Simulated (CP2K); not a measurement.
# SiHSClF (SMILES F[SiH]([S])Cl) at PM3

Aim: the vertical doublet–quartet gap of SiHSClF at PM3, from 2 runs. The job is set up through an ASE script.

The calculation is run with CP2K 2026.2.

## 1. The system as given

The species is SiHSClF (5 atoms), meant as a doublet with charge 0. SMILES: `F[SiH]([S])Cl`. The coordinates come from a PBE0-D4/def2-TZVP relaxation.

Bond lengths: F1–Si2 1.586 Å, Si2–S3 2.101 Å, Si2–Cl4 2.036 Å, Si2–H5 1.473 Å. Angles: F1–Si2–S3 112.6°, F1–Si2–Cl4 108.5°, S3–Si2–Cl4 104.7°, F1–Si2–H5 106.8°, S3–Si2–H5 113.2°, Cl4–Si2–H5 111.1°.

## 2. Energy and gradient at PM3

Contents of molecule.xyz:

```xyz
5

F      0.063800    -0.754400     1.465300
Si     0.139200    -0.051800     0.044900
S     -0.590500     1.918200     0.079800
Cl    -1.102000    -1.040800    -1.230100
H      1.539400    -0.144800    -0.401400
```

Contents of run.py:

```python
import numpy as np
from ase.io import read
from ase.calculators.cp2k import CP2K

atoms = read("molecule.xyz")
atoms.set_cell([12.6, 13.0, 12.7])
atoms.center()
template = """
&FORCE_EVAL
   METHOD Quickstep
   &DFT
      MULTIPLICITY 2
      UKS T
      &QS
         METHOD PM3
         EPS_DEFAULT 1.0E-10
         &SE
            &COULOMB
               CUTOFF [angstrom] 50
               RC_RANGE [angstrom] 0
            &END COULOMB
            &EXCHANGE
               CUTOFF [angstrom] 50
               RC_RANGE [angstrom] 0
            &END EXCHANGE
         &END SE
      &END QS
      &POISSON
         PERIODIC NONE
         POISSON_SOLVER ANALYTIC
      &END POISSON
      &SCF
         SCF_GUESS ATOMIC
         EPS_SCF 1.0E-06
         MAX_SCF 100
         &DIAGONALIZATION
            ALGORITHM STANDARD
         &END DIAGONALIZATION
         &MIXING
            METHOD DIRECT_P_MIXING
            ALPHA 0.4
         &END MIXING
      &END SCF
      &PRINT
         &MOMENTS
            PERIODIC F
            REFERENCE COM
            MAX_MOMENT 1
         &END MOMENTS
         &MO ON
            ENERGIES T
            OCCUPATION_NUMBERS T
            NDIGITS 6
            &EACH
               QS_SCF 0
            &END EACH
            ADD_LAST NUMERIC
         &END MO
         &HIRSHFELD OFF
         &END HIRSHFELD
      &END PRINT
   &END DFT
   &SUBSYS
   &END SUBSYS
&END FORCE_EVAL
"""
cp2k = CP2K(command="cp2k.psmp -s", label="mol", inp=template, basis_set=None, basis_set_file=None, potential_file=None, pseudo_potential=None, xc=None, cutoff=None, max_scf=None, charge=None, uks=False,
            force_eval_method=None, print_level="LOW", poisson_solver=None, stress_tensor=False)
atoms.calc = cp2k
e = atoms.get_potential_energy()
f = atoms.get_forces()
print(f"energy = {e:.6f} eV")
print("forces (eV/angstrom):")
for s, v in zip(atoms.get_chemical_symbols(), f):
    print(f"{s:2s} {v[0]:10.5f} {v[1]:10.5f} {v[2]:10.5f}")
```

On the command line:

```bash
$ OMP_NUM_THREADS=1 python run.py
```

The log of the run:

```text
energy = -1033.025322 eV
forces (eV/angstrom):
F    -0.22426   -0.38292    0.14009
Si    0.14929   -0.25214    0.41801
S    -0.04136    1.02024   -0.00652
Cl   -0.22722   -0.57689   -0.22509
H     0.34356    0.19171   -0.32649
```

mol.out:

```text
CP2K| version string:                                       CP2K version 2026.2
 CP2K| Input file name                                                   mol.inp

[... 16 lines left out ...]
 *** WARNING in qs_kind_types.F:2264 :: Information provided in the input ***
[... 5 lines left out ...]
 *** WARNING in qs_kind_types.F:2264 :: Information provided in the input ***
[... 5 lines left out ...]
 *** WARNING in qs_kind_types.F:2264 :: Information provided in the input ***
[... 104 lines left out ...]
  *** SCF run converged in    39 steps ***
[... 9 lines left out ...]
  Heat of formation [kcal/mol]:                               -94.14907666626111
[... 24 lines left out ...]
 SE_DIPOLE| Moment [a.u.]          -0.82901170       0.08897532      -0.15400559
[... 1 line left out ...]
 SE_DIPOLE| Derivative [a.u.]       0.00000000       0.00000000       0.00000000
[... 27 lines left out ...]
 -------------------------------------------------------------------------------
```

Wall time 0.84 s (1 thread of Arm Neoverse V1, shared host).

## 3. The quartet, same level

molecule.xyz is that of step 2.

Contents of cp2k_ase.py:

```python
import numpy as np
from ase.io import read
from ase.calculators.cp2k import CP2K

atoms = read("molecule.xyz")
atoms.set_cell([12.6, 13.0, 12.7])
atoms.center()
template = """
&FORCE_EVAL
  METHOD Quickstep
  &DFT
    MULTIPLICITY 4
    LSD T
    &QS
      METHOD PM3
      EPS_DEFAULT 1.0E-10
      &SE
        &COULOMB
          CUTOFF [angstrom] 50
          RC_RANGE [angstrom] 0
        &END COULOMB
        &EXCHANGE
          CUTOFF [angstrom] 50
          RC_RANGE [angstrom] 0
        &END EXCHANGE
      &END SE
    &END QS
    &POISSON
      PERIODIC NONE
      POISSON_SOLVER ANALYTIC
    &END POISSON
    &SCF
      SCF_GUESS ATOMIC
      EPS_SCF 1.0E-06
      MAX_SCF 80
      ADDED_MOS 2
      &DIAGONALIZATION
        ALGORITHM STANDARD
      &END DIAGONALIZATION
      &MIXING
        METHOD DIRECT_P_MIXING
        ALPHA 0.4
      &END MIXING
    &END SCF
    &PRINT
      &MOMENTS
        PERIODIC F
        REFERENCE COM
        MAX_MOMENT 1
      &END MOMENTS
      &MO ON
        ENERGIES T
        OCCUPATION_NUMBERS T
        NDIGITS 6
        &EACH
          QS_SCF 0
        &END EACH
        ADD_LAST NUMERIC
      &END MO
      &HIRSHFELD OFF
      &END HIRSHFELD
    &END PRINT
  &END DFT
  &SUBSYS
  &END SUBSYS
&END FORCE_EVAL
"""
calculator = CP2K(command="cp2k.psmp -s", label="job", inp=template, basis_set=None, basis_set_file=None, potential_file=None, pseudo_potential=None, xc=None, cutoff=None, max_scf=None, charge=None, uks=False,
            force_eval_method=None, print_level="LOW", poisson_solver=None, stress_tensor=False)
atoms.calc = calculator
print("E / eV:", round(atoms.get_potential_energy(), 6))
forces = atoms.get_forces()
print(np.array2string(forces, precision=5, suppress_small=True))
print("largest force / (eV/A): %.4f" % np.linalg.norm(forces, axis=1).max())
```

On the command line:

```bash
$ OMP_NUM_THREADS=1 python cp2k_ase.py
```

The log of the run:

```text
E / eV: -1032.044728
[[-0.12455 -0.61931  0.4337 ]
 [ 0.02114  1.00482  0.48324]
 [ 0.06881  0.21481 -0.14352]
 [-0.33625 -0.55719 -0.4163 ]
 [ 0.37085 -0.04313 -0.35712]]
largest force / (eV/A): 1.1152
```

job.out:

```text
CP2K| version string:                                       CP2K version 2026.2
 CP2K| Input file name                                                   job.inp

[... 19 lines left out ...]
 *** WARNING in qs_kind_types.F:2264 :: Information provided in the input ***
[... 8 lines left out ...]
 *** WARNING in qs_kind_types.F:2264 :: Information provided in the input ***
[... 99 lines left out ...]
  Total energy [eV]:                                        -1032.04472762032287
[... 29 lines left out ...]
 SE_DIPOLE| Moment [a.u.]          -0.28651345      -1.29218919      -0.21099237
[... 26 lines left out ...]
 dbcsr_finalize                     935 11.1    0.002    0.002    0.007    0.007
[... 2 lines left out ...]
 -------------------------------------------------------------------------------
```

Run time: 0.82 s. Hardware: 1 thread of Arm Neoverse V1, shared host.

## 4. Outcome

Level: PM3.

```
                                        quantity           value
                           doublet: total energy    -37.96298 Eh
                          doublet: dipole moment          2.16 D
     doublet: HOMO energy (highest over α and β)        -9.36 eV
                      doublet: heat of formation  -94.1 kcal/mol
                           quartet: total energy    -37.92695 Eh
                          quartet: dipole moment          3.41 D
     quartet: HOMO energy (highest over α and β)        -8.09 eV
      quartet: LUMO energy (lowest over α and β)        -3.00 eV
                      quartet: heat of formation  -71.5 kcal/mol
vertical energy of the quartet above the doublet        0.981 eV
```

What this shows: At this shape the quartet lies 0.98 eV (22.6 kcal/mol) above the doublet.
